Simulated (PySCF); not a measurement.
**CH₆B₂O₂: core binding energies at several levels of theory**

Aim: compute the core binding energies of CH₆B₂O₂ (`BOBOC`) at several levels, and see how far they spread and what each costs.

Computed with PySCF 2.14.0, with density-fitted response routines of our own, on a single molecule in the gas phase. Atoms count from 0, in the outputs and in this text.

### 1 Starting geometry

11 atoms, charge 0, multiplicity 1; geometry from: GFN2-xTB. The atoms were then displaced at random by about 0.01 Å, so the start is not that level's minimum.

Bonds of the start (Å): B0–O1 1.33, O1–B2 1.34, B2–O3 1.30, O3–C4 1.42, B0–H5 1.18, B0–H6 1.16, B2–H7 1.18, C4–H8 1.11, C4–H9 1.10, C4–H10 1.08.

### 2 Optimising the geometry at PBE0-D3(BJ)/def2-SVP

What the job is given:

```
{"job": {"xc": "PBE0", "basis": "def2-SVP", "d3": "d3bj", "grid": 1, "shake": 0.01, "kind": "geom"}, "charge": 0, "multiplicity": 1}
B      2.030250    -0.397600     0.216560
O      1.050180     0.306230    -0.349050
B      0.004150     0.951450    -0.872780
O     -1.226010     0.689170    -0.541360
C     -1.640760    -0.320610     0.370290
H      2.482760     0.015720     1.222530
H      2.406770    -1.367360    -0.298490
H      0.197300     1.820710    -1.652300
H     -0.831550    -0.551920     1.095140
H     -2.504750     0.050740     0.947760
H     -1.930220    -1.222370    -0.153970
```

Launch:

```sh
$ OMP_NUM_THREADS=1 python probes_run.py task.json out
```

This one command runs all jobs of the session in turn.

Output:

```text
step   0  E = -241.50429995  max force = 0.052951
step   1  E = -241.50860723  max force = 0.022403
step   2  E = -241.50890637  max force = 0.012905
step   3  E = -241.50928059  max force = 0.009374
step   4  E = -241.50960224  max force = 0.001521
step   5  E = -241.50961821  max force = 0.000767
step   6  E = -241.50963151  max force = 0.000761
step   7  E = -241.50964609  max force = 0.001480
step   8  E = -241.50966759  max force = 0.001952
step   9  E = -241.50968496  max force = 0.001291
step  10  E = -241.50969247  max force = 0.000238
optimisation converged
```

It took 21 s on 1 thread of Intel Xeon 6975P-C, shared host; peak memory 0.41 GiB.

The steps of the relaxation:

```
step  energy from step 0 (eV)  largest force component (eV/Å)
   0                   0.0000                          2.7229
   1                  -0.1172                          1.1520
   2                  -0.1253                          0.6636
   3                  -0.1355                          0.4820
   4                  -0.1443                          0.0782
   5                  -0.1447                          0.0394
   6                  -0.1451                          0.0391
   7                  -0.1455                          0.0761
   8                  -0.1461                          0.1004
   9                  -0.1465                          0.0664
  10                  -0.1467                          0.0122
```

Distances of close pairs at the start and the end, largest changes first:

```
  bond  before (Å)  after (Å)  change (Å)
 B0–H6       1.161      1.212      +0.052
 B2–O3       1.301      1.347      +0.047
 B0–H5       1.178      1.212      +0.034
 B2–H7       1.183      1.205      +0.022
C4–H10       1.083      1.102      +0.019
 O3–C4       1.422      1.404      -0.018
 O1–B2       1.336      1.352      +0.016
 C4–H8       1.111      1.101      -0.009
```

The end geometry stands in the next job.

```
                         at the end point                 value
  point group (found at 0.08 Å tolerance)                    C1
rotational constants (GHz, main isotopes)  12.091, 3.225, 2.649
                        dipole moment (D)                  1.46
```

### 3 Core holes by ΔSCF: SCAN, X2C

What the job is given:

```
{"job": {"kind": "xps"}, "charge": 0, "multiplicity": 1}
B      1.758159    -0.581538     0.413118
O      0.627073    -0.055459    -0.056352
B     -0.438959     0.532695    -0.644572
O     -1.702454     0.235397    -0.283457
C     -2.041715    -0.691030     0.715918
H      2.300307    -0.056077     1.361654
H      2.203175    -1.581409    -0.108413
H     -0.270360     1.351617    -1.512738
H     -1.193269    -0.925066     1.377978
H     -2.859048    -0.273079     1.321801
H     -2.397138    -1.626688     0.255658
```

Method: delta-SCF UKS SCAN, pcX-2 on the ionised atom, pcseg-1 elsewhere, spin-free X2C.

Output:

```text
ground state, core basis on atom 0 (B), 131 functions
  cycle   1  E = -241.84916350  |g| = 7.38e-01
  cycle   2  E = -241.58486716  |g| = 1.38e+00
  cycle   3  E = -241.94902715  |g| = 1.18e-01
  cycle   4  E = -241.95155765  |g| = 5.99e-02
  cycle   5  E = -241.95218872  |g| = 2.37e-02
  cycle   6  E = -241.95229135  |g| = 6.19e-03
  cycle   7  E = -241.95230000  |g| = 1.34e-03
  cycle   8  E = -241.95230135  |g| = 4.09e-04
  E(ground) = -241.96490315 Eh
hole in B 1s of atom 0
  cycle   1  E = -234.30798258  |g| = 1.15e+00
  cycle   2  E = -232.26218350  |g| = 1.95e+00
  cycle   3  E = -234.40466375  |g| = 7.84e-01
  cycle   4  E = -234.65257518  |g| = 3.09e-01
  cycle   5  E = -234.67045871  |g| = 2.72e-01
  cycle   6  E = -234.70005895  |g| = 7.19e-02
  cycle   7  E = -234.70188427  |g| = 2.43e-02
  cycle   8  E = -234.70214460  |g| = 8.18e-03
  cycle   9  E = -234.70220943  |g| = 2.88e-03
  cycle  10  E = -234.70222404  |g| = 2.10e-03
  cycle  11  E = -234.70223426  |g| = 1.34e-03
  cycle  12  E = -234.70223562  |g| = 6.68e-04
  cycle  13  E = -234.70223721  |g| = 1.52e-04
  E(ion) = -234.71389547 Eh   <S^2> = 0.8124   hole on atom = 1.000   binding energy = 197.310 eV
ground state, core basis on atom 1 (O), 131 functions
  cycle   1  E = -241.98858815  |g| = 1.14e-01
  cycle   2  E = -241.98547209  |g| = 1.51e-01
  cycle   3  E = -241.98904750  |g| = 4.77e-02
  cycle   4  E = -241.98941763  |g| = 1.14e-02
  cycle   5  E = -241.98944154  |g| = 5.56e-04
  cycle   6  E = -241.98944314  |g| = 1.98e-04
  E(ground) = -241.99708374 Eh
hole in O 1s of atom 1
  cycle   1  E = -221.35521988  |g| = 2.23e+00
  cycle   2  E = -220.91301036  |g| = 2.20e+00
  cycle   3  E = -222.06513509  |g| = 5.52e-01
  cycle   4  E = -222.05883353  |g| = 5.42e-01
  cycle   5  E = -222.17228322  |g| = 5.30e-02
  cycle   6  E = -222.17333575  |g| = 1.02e-02
  cycle   7  E = -222.17337244  |g| = 5.35e-03
  cycle   8  E = -222.17338714  |g| = 1.35e-03
  cycle   9  E = -222.17338779  |g| = 3.38e-04
  E(ion) = -222.18128404 Eh   <S^2> = 0.7611   hole on atom = 1.000   binding energy = 539.215 eV
ground state, core basis on atom 2 (B), 131 functions
  cycle   1  E = -241.95327491  |g| = 1.26e-01
  cycle   2  E = -241.94654389  |g| = 2.24e-01
  cycle   3  E = -241.95572335  |g| = 2.08e-02
  cycle   4  E = -241.95577038  |g| = 1.46e-02
  cycle   5  E = -241.95581202  |g| = 3.52e-03
  cycle   6  E = -241.95581384  |g| = 4.62e-04
  E(ground) = -241.96844776 Eh
hole in B 1s of atom 2
  cycle   1  E = -234.30019363  |g| = 1.17e+00
  cycle   2  E = -232.66712897  |g| = 1.86e+00
  cycle   3  E = -234.53127315  |g| = 5.04e-01
  cycle   4  E = -234.64135636  |g| = 3.62e-01
  cycle   5  E = -234.68027085  |g| = 1.91e-01
  cycle   6  E = -234.69294264  |g| = 6.80e-02
  cycle   7  E = -234.69467715  |g| = 2.16e-02
  cycle   8  E = -234.69490349  |g| = 5.55e-03
  cycle   9  E = -234.69494347  |g| = 2.70e-03
  cycle  10  E = -234.69495698  |g| = 1.12e-03
  cycle  11  E = -234.69495793  |g| = 3.41e-04
  E(ion) = -234.70700656 Eh   <S^2> = 0.7936   hole on atom = 1.000   binding energy = 197.594 eV
ground state, core basis on atom 3 (O), 131 functions
  cycle   1  E = -241.98769193  |g| = 1.02e-01
  cycle   2  E = -241.98643173  |g| = 9.75e-02
  cycle   3  E = -241.98748304  |g| = 5.94e-02
  cycle   4  E = -241.98808029  |g| = 9.06e-03
  cycle   5  E = -241.98809570  |g| = 1.28e-03
  cycle   6  E = -241.98809509  |g| = 3.20e-04
  E(ground) = -241.99741825 Eh
hole in O 1s of atom 3
  cycle   1  E = -221.36521080  |g| = 2.23e+00
  cycle   2  E = -220.80068449  |g| = 2.25e+00
  cycle   3  E = -222.08953301  |g| = 5.08e-01
  cycle   4  E = -222.10539710  |g| = 4.43e-01
  cycle   5  E = -222.18207914  |g| = 7.33e-02
  cycle   6  E = -222.18390673  |g| = 1.99e-02
  cycle   7  E = -222.18411948  |g| = 4.86e-03
  cycle   8  E = -222.18413222  |g| = 1.16e-03
  cycle   9  E = -222.18413264  |g| = 3.31e-04
  E(ion) = -222.19398197 Eh   <S^2> = 0.7619   hole on atom = 1.000   binding energy = 538.879 eV
ground state, core basis on atom 4 (C), 131 functions
  cycle   1  E = -241.95821285  |g| = 9.39e-02
  cycle   2  E = -241.95520389  |g| = 1.48e-01
  cycle   3  E = -241.95916306  |g| = 2.19e-02
  cycle   4  E = -241.95922154  |g| = 1.40e-02
  cycle   5  E = -241.95925801  |g| = 1.01e-03
  cycle   6  E = -241.95925733  |g| = 2.87e-04
  E(ground) = -241.97042251 Eh
hole in C 1s of atom 4
  cycle   1  E = -230.65711879  |g| = 1.50e+00
  cycle   2  E = -227.90992184  |g| = 2.39e+00
  cycle   3  E = -230.55377817  |g| = 1.17e+00
  cycle   4  E = -231.12805624  |g| = 4.34e-01
  cycle   5  E = -231.19588063  |g| = 1.52e-01
  cycle   6  E = -231.20364430  |g| = 3.07e-02
  cycle   7  E = -231.20412817  |g| = 1.15e-02
  cycle   8  E = -231.20420263  |g| = 4.28e-03
  cycle   9  E = -231.20421359  |g| = 2.44e-03
  cycle  10  E = -231.20421731  |g| = 1.76e-03
  cycle  11  E = -231.20421935  |g| = 3.43e-04
  E(ion) = -231.21466278 Eh   <S^2> = 0.7720   hole on atom = 1.000   binding energy = 292.679 eV
```

Wall time 16 s (1 thread of Intel Xeon 6975P-C, shared host); peak memory 0.44 GiB.

The holes in one table. −ε is the ground-state orbital energy:

```
     hole  stands for                environment  ΔSCF (eV)  −ε (eV)   ⟨S²⟩
B1s on B0          B0     boron bonded to O, 2 H     197.31    181.1  0.812
O1s on O1          O1       oxygen bonded to 2 B     539.22    517.5  0.761
B1s on B2          B2     boron bonded to 2 O, H     197.59    181.4  0.794
O1s on O3          O3      oxygen bonded to C, B     538.88    517.2  0.762
C1s on C4          C4  methyl carbon bonded to O     292.68    275.2  0.772
```

### 4 X-ray photoelectron lines: B3LYP, X2C

The job, as its differences from that of step 3:

```diff
@@ -1,2 +1,2 @@
-{"job": {"kind": "xps"}, "charge": 0, "multiplicity": 1}
+{"job": {"kind": "xps", "xc": "B3LYP"}, "charge": 0, "multiplicity": 1}
 B      1.758159    -0.581538     0.413118
```

Level: delta-SCF UKS B3LYP, pcX-2 on the ionised atom, pcseg-1 elsewhere, spin-free X2C.

Output:

```text
ground state, core basis on atom 0 (B), 131 functions
  cycle   1  E = -241.97780999  |g| = 7.58e-01
  cycle   2  E = -241.77363289  |g| = 1.29e+00
  cycle   3  E = -242.08297959  |g| = 7.17e-02
  cycle   4  E = -242.08372434  |g| = 4.61e-02
  cycle   5  E = -242.08409390  |g| = 1.43e-02
  cycle   6  E = -242.08413078  |g| = 2.84e-03
  cycle   7  E = -242.08413276  |g| = 3.36e-04
  E(ground) = -242.08417373 Eh
hole in B 1s of atom 0
  cycle   1  E = -234.42338008  |g| = 1.15e+00
  cycle   2  E = -232.56209425  |g| = 1.85e+00
  cycle   3  E = -234.54862071  |g| = 7.50e-01
  cycle   4  E = -234.77757920  |g| = 2.74e-01
  cycle   5  E = -234.80567170  |g| = 1.94e-01
  cycle   6  E = -234.81884519  |g| = 6.00e-02
  cycle   7  E = -234.82014172  |g| = 2.34e-02
  cycle   8  E = -234.82036388  |g| = 6.21e-03
  cycle   9  E = -234.82040587  |g| = 2.59e-03
  cycle  10  E = -234.82042347  |g| = 1.59e-03
  cycle  11  E = -234.82043096  |g| = 4.92e-04
  E(ion) = -234.82048271 Eh   <S^2> = 0.7751   hole on atom = 1.000   binding energy = 197.655 eV
ground state, core basis on atom 1 (O), 131 functions
  cycle   1  E = -242.11632813  |g| = 7.01e-02
  cycle   2  E = -242.11594587  |g| = 5.83e-02
  cycle   3  E = -242.11630740  |g| = 3.66e-02
  cycle   4  E = -242.11652682  |g| = 3.82e-03
  cycle   5  E = -242.11652923  |g| = 9.46e-04
  cycle   6  E = -242.11652911  |g| = 1.02e-04
  E(ground) = -242.11644714 Eh
hole in O 1s of atom 1
  cycle   1  E = -221.49466134  |g| = 2.24e+00
  cycle   2  E = -221.20399931  |g| = 2.13e+00
  cycle   3  E = -222.25551901  |g| = 4.06e-01
  cycle   4  E = -222.25490606  |g| = 3.83e-01
  cycle   5  E = -222.31027740  |g| = 2.83e-02
  cycle   6  E = -222.31053844  |g| = 5.08e-03
  cycle   7  E = -222.31055069  |g| = 1.86e-03
  cycle   8  E = -222.31055275  |g| = 5.35e-04
  cycle   9  E = -222.31055226  |g| = 1.23e-04
  E(ion) = -222.31058283 Eh   <S^2> = 0.7563   hole on atom = 1.000   binding energy = 538.945 eV
ground state, core basis on atom 2 (B), 131 functions
  cycle   1  E = -242.08666044  |g| = 7.35e-02
  cycle   2  E = -242.08515564  |g| = 1.13e-01
  cycle   3  E = -242.08741864  |g| = 1.11e-02
  cycle   4  E = -242.08743297  |g| = 7.11e-03
  cycle   5  E = -242.08744262  |g| = 1.38e-03
  cycle   6  E = -242.08744315  |g| = 1.57e-04
  E(ground) = -242.08771002 Eh
hole in B 1s of atom 2
  cycle   1  E = -234.41338300  |g| = 1.17e+00
  cycle   2  E = -233.16041638  |g| = 1.74e+00
  cycle   3  E = -234.70560116  |g| = 4.08e-01
  cycle   4  E = -234.78407233  |g| = 2.63e-01
  cycle   5  E = -234.80408811  |g| = 1.40e-01
  cycle   6  E = -234.81128602  |g| = 3.04e-02
  cycle   7  E = -234.81160085  |g| = 1.22e-02
  cycle   8  E = -234.81166264  |g| = 1.88e-03
  cycle   9  E = -234.81166789  |g| = 8.23e-04
  cycle  10  E = -234.81166987  |g| = 3.93e-04
  E(ion) = -234.81192143 Eh   <S^2> = 0.7641   hole on atom = 1.000   binding energy = 197.984 eV
ground state, core basis on atom 3 (O), 131 functions
  cycle   1  E = -242.11622182  |g| = 6.92e-02
  cycle   2  E = -242.11595619  |g| = 4.96e-02
  cycle   3  E = -242.11614090  |g| = 3.78e-02
  cycle   4  E = -242.11637879  |g| = 3.77e-03
  cycle   5  E = -242.11638206  |g| = 1.01e-03
  cycle   6  E = -242.11638240  |g| = 1.58e-04
  E(ground) = -242.11657764 Eh
hole in O 1s of atom 3
  cycle   1  E = -221.50708258  |g| = 2.24e+00
  cycle   2  E = -221.12945643  |g| = 2.18e+00
  cycle   3  E = -222.27430628  |g| = 3.81e-01
  cycle   4  E = -222.28717061  |g| = 3.02e-01
  cycle   5  E = -222.32116436  |g| = 3.88e-02
  cycle   6  E = -222.32165389  |g| = 7.84e-03
  cycle   7  E = -222.32168564  |g| = 1.80e-03
  cycle   8  E = -222.32168729  |g| = 4.15e-04
  E(ion) = -222.32184788 Eh   <S^2> = 0.7566   hole on atom = 1.000   binding energy = 538.642 eV
ground state, core basis on atom 4 (C), 131 functions
  cycle   1  E = -242.08854078  |g| = 6.42e-02
  cycle   2  E = -242.08771377  |g| = 8.45e-02
  cycle   3  E = -242.08894095  |g| = 1.52e-02
  cycle   4  E = -242.08897418  |g| = 7.21e-03
  cycle   5  E = -242.08898424  |g| = 9.50e-04
  cycle   6  E = -242.08898436  |g| = 1.55e-04
  E(ground) = -242.08909301 Eh
hole in C 1s of atom 4
  cycle   1  E = -230.78946111  |g| = 1.50e+00
  cycle   2  E = -229.38842807  |g| = 2.09e+00
  cycle   3  E = -231.17917393  |g| = 5.77e-01
  cycle   4  E = -231.28172214  |g| = 3.67e-01
  cycle   5  E = -231.32827056  |g| = 7.01e-02
  cycle   6  E = -231.32990452  |g| = 3.18e-02
  cycle   7  E = -231.33026149  |g| = 9.75e-03
  cycle   8  E = -231.33030779  |g| = 2.44e-03
  cycle   9  E = -231.33031480  |g| = 8.14e-04
  cycle  10  E = -231.33031603  |g| = 2.53e-04
  E(ion) = -231.33039781 Eh   <S^2> = 0.7610   hole on atom = 1.000   binding energy = 292.759 eV
```

It took 18 s on 1 thread of Intel Xeon 6975P-C, shared host; peak memory 0.49 GiB.

The holes in one table. −ε is the ground-state orbital energy:

```
     hole  stands for                environment  ΔSCF (eV)  −ε (eV)   ⟨S²⟩
B1s on B0          B0     boron bonded to O, 2 H     197.66    184.8  0.775
O1s on O1          O1       oxygen bonded to 2 B     538.95    521.7  0.756
B1s on B2          B2     boron bonded to 2 O, H     197.98    185.1  0.764
O1s on O3          O3      oxygen bonded to C, B     538.64    521.4  0.757
C1s on C4          C4  methyl carbon bonded to O     292.76    278.6  0.761
```

### 5 Core-electron binding energies: PBE0, X2C

The job, as its differences from that of step 4:

```diff
@@ -1,2 +1,2 @@
-{"job": {"kind": "xps", "xc": "B3LYP"}, "charge": 0, "multiplicity": 1}
+{"job": {"kind": "xps", "xc": "PBE0"}, "charge": 0, "multiplicity": 1}
 B      1.758159    -0.581538     0.413118
```

Level: delta-SCF UKS PBE0, pcX-2 on the ionised atom, pcseg-1 elsewhere, spin-free X2C.

Output:

```text
ground state, core basis on atom 0 (B), 131 functions
  cycle   1  E = -241.68976141  |g| = 6.78e-01
  cycle   2  E = -241.57000214  |g| = 1.05e+00
  cycle   3  E = -241.77503960  |g| = 5.40e-02
  cycle   4  E = -241.77545854  |g| = 3.34e-02
  cycle   5  E = -241.77565010  |g| = 1.08e-02
  cycle   6  E = -241.77567169  |g| = 1.82e-03
  cycle   7  E = -241.77567209  |g| = 2.18e-04
  E(ground) = -241.77577926 Eh
hole in B 1s of atom 0
  cycle   1  E = -234.14076568  |g| = 1.15e+00
  cycle   2  E = -232.40439207  |g| = 1.76e+00
  cycle   3  E = -234.26938460  |g| = 7.37e-01
  cycle   4  E = -234.49577705  |g| = 2.57e-01
  cycle   5  E = -234.52487679  |g| = 1.76e-01
  cycle   6  E = -234.53587455  |g| = 5.29e-02
  cycle   7  E = -234.53695925  |g| = 2.32e-02
  cycle   8  E = -234.53719964  |g| = 7.36e-03
  cycle   9  E = -234.53727781  |g| = 3.61e-03
  cycle  10  E = -234.53732983  |g| = 2.13e-03
  cycle  11  E = -234.53734449  |g| = 6.76e-04
  cycle  12  E = -234.53734608  |g| = 1.33e-04
  E(ion) = -234.53746124 Eh   <S^2> = 0.7965   hole on atom = 1.000   binding energy = 196.965 eV
ground state, core basis on atom 1 (O), 131 functions
  cycle   1  E = -241.80914670  |g| = 9.18e-02
  cycle   2  E = -241.80891104  |g| = 4.80e-02
  cycle   3  E = -241.80892178  |g| = 4.82e-02
  cycle   4  E = -241.80930874  |g| = 2.76e-03
  cycle   5  E = -241.80931009  |g| = 6.82e-04
  cycle   6  E = -241.80931011  |g| = 7.34e-05
  E(ground) = -241.80929087 Eh
hole in O 1s of atom 1
  cycle   1  E = -221.20184294  |g| = 2.24e+00
  cycle   2  E = -221.02919917  |g| = 2.02e+00
  cycle   3  E = -221.97696785  |g| = 3.65e-01
  cycle   4  E = -221.98309465  |g| = 3.16e-01
  cycle   5  E = -222.02094481  |g| = 2.44e-02
  cycle   6  E = -222.02113652  |g| = 3.98e-03
  cycle   7  E = -222.02114413  |g| = 1.63e-03
  cycle   8  E = -222.02114567  |g| = 5.05e-04
  cycle   9  E = -222.02114495  |g| = 1.25e-04
  E(ion) = -222.02119276 Eh   <S^2> = 0.7574   hole on atom = 1.000   binding energy = 538.462 eV
ground state, core basis on atom 2 (B), 131 functions
  cycle   1  E = -241.77829192  |g| = 8.32e-02
  cycle   2  E = -241.77692233  |g| = 1.12e-01
  cycle   3  E = -241.77913618  |g| = 1.40e-02
  cycle   4  E = -241.77916372  |g| = 7.16e-03
  cycle   5  E = -241.77917375  |g| = 1.08e-03
  cycle   6  E = -241.77917486  |g| = 1.22e-04
  E(ground) = -241.77947287 Eh
hole in B 1s of atom 2
  cycle   1  E = -234.13188829  |g| = 1.17e+00
  cycle   2  E = -233.13060609  |g| = 1.62e+00
  cycle   3  E = -234.43901303  |g| = 3.78e-01
  cycle   4  E = -234.51130406  |g| = 2.10e-01
  cycle   5  E = -234.52352922  |g| = 1.22e-01
  cycle   6  E = -234.52912554  |g| = 1.90e-02
  cycle   7  E = -234.52927214  |g| = 8.73e-03
  cycle   8  E = -234.52930811  |g| = 2.35e-03
  cycle   9  E = -234.52931875  |g| = 1.08e-03
  cycle  10  E = -234.52932184  |g| = 5.15e-04
  cycle  11  E = -234.52932217  |g| = 1.98e-04
  E(ion) = -234.52959732 Eh   <S^2> = 0.7727   hole on atom = 1.000   binding energy = 197.279 eV
ground state, core basis on atom 3 (O), 131 functions
  cycle   1  E = -241.80923224  |g| = 9.17e-02
  cycle   2  E = -241.80905025  |g| = 4.30e-02
  cycle   3  E = -241.80900368  |g| = 4.65e-02
  cycle   4  E = -241.80937240  |g| = 2.87e-03
  cycle   5  E = -241.80937322  |g| = 7.84e-04
  cycle   6  E = -241.80937423  |g| = 1.33e-04
  E(ground) = -241.80960498 Eh
hole in O 1s of atom 3
  cycle   1  E = -221.21448390  |g| = 2.24e+00
  cycle   2  E = -220.96429988  |g| = 2.07e+00
  cycle   3  E = -221.99256368  |g| = 3.48e-01
  cycle   4  E = -222.00884750  |g| = 2.46e-01
  cycle   5  E = -222.03138069  |g| = 3.33e-02
  cycle   6  E = -222.03174489  |g| = 6.10e-03
  cycle   7  E = -222.03176329  |g| = 1.67e-03
  cycle   8  E = -222.03176544  |g| = 4.37e-04
  E(ion) = -222.03196885 Eh   <S^2> = 0.7579   hole on atom = 1.000   binding energy = 538.177 eV
ground state, core basis on atom 4 (C), 131 functions
  cycle   1  E = -241.78042605  |g| = 8.02e-02
  cycle   2  E = -241.77954034  |g| = 9.02e-02
  cycle   3  E = -241.78091233  |g| = 2.13e-02
  cycle   4  E = -241.78098702  |g| = 6.73e-03
  cycle   5  E = -241.78099734  |g| = 7.07e-04
  cycle   6  E = -241.78099576  |g| = 1.31e-04
  E(ground) = -241.78117850 Eh
hole in C 1s of atom 4
  cycle   1  E = -230.50491360  |g| = 1.50e+00
  cycle   2  E = -229.94606650  |g| = 1.74e+00
  cycle   3  E = -231.00779777  |g| = 2.93e-01
  cycle   4  E = -231.04055990  |g| = 9.88e-02
  cycle   5  E = -231.04362838  |g| = 5.12e-02
  cycle   6  E = -231.04456729  |g| = 9.90e-03
  cycle   7  E = -231.04461497  |g| = 3.22e-03
  cycle   8  E = -231.04462209  |g| = 1.87e-03
  cycle   9  E = -231.04462510  |g| = 7.67e-04
  cycle  10  E = -231.04462517  |g| = 1.62e-04
  E(ion) = -231.04479516 Eh   <S^2> = 0.7646   hole on atom = 1.000   binding energy = 292.152 eV
```

It took 18 s on 1 thread of Intel Xeon 6975P-C, shared host; peak memory 0.49 GiB.

The holes in one table. −ε is the ground-state orbital energy:

```
     hole  stands for                environment  ΔSCF (eV)  −ε (eV)   ⟨S²⟩
B1s on B0          B0     boron bonded to O, 2 H     196.96    185.7  0.797
O1s on O1          O1       oxygen bonded to 2 B     538.46    523.9  0.757
B1s on B2          B2     boron bonded to 2 O, H     197.28    186.0  0.773
O1s on O3          O3      oxygen bonded to C, B     538.18    523.6  0.758
C1s on C4          C4  methyl carbon bonded to O     292.15    279.9  0.765
```

[end of part 1 of 3]
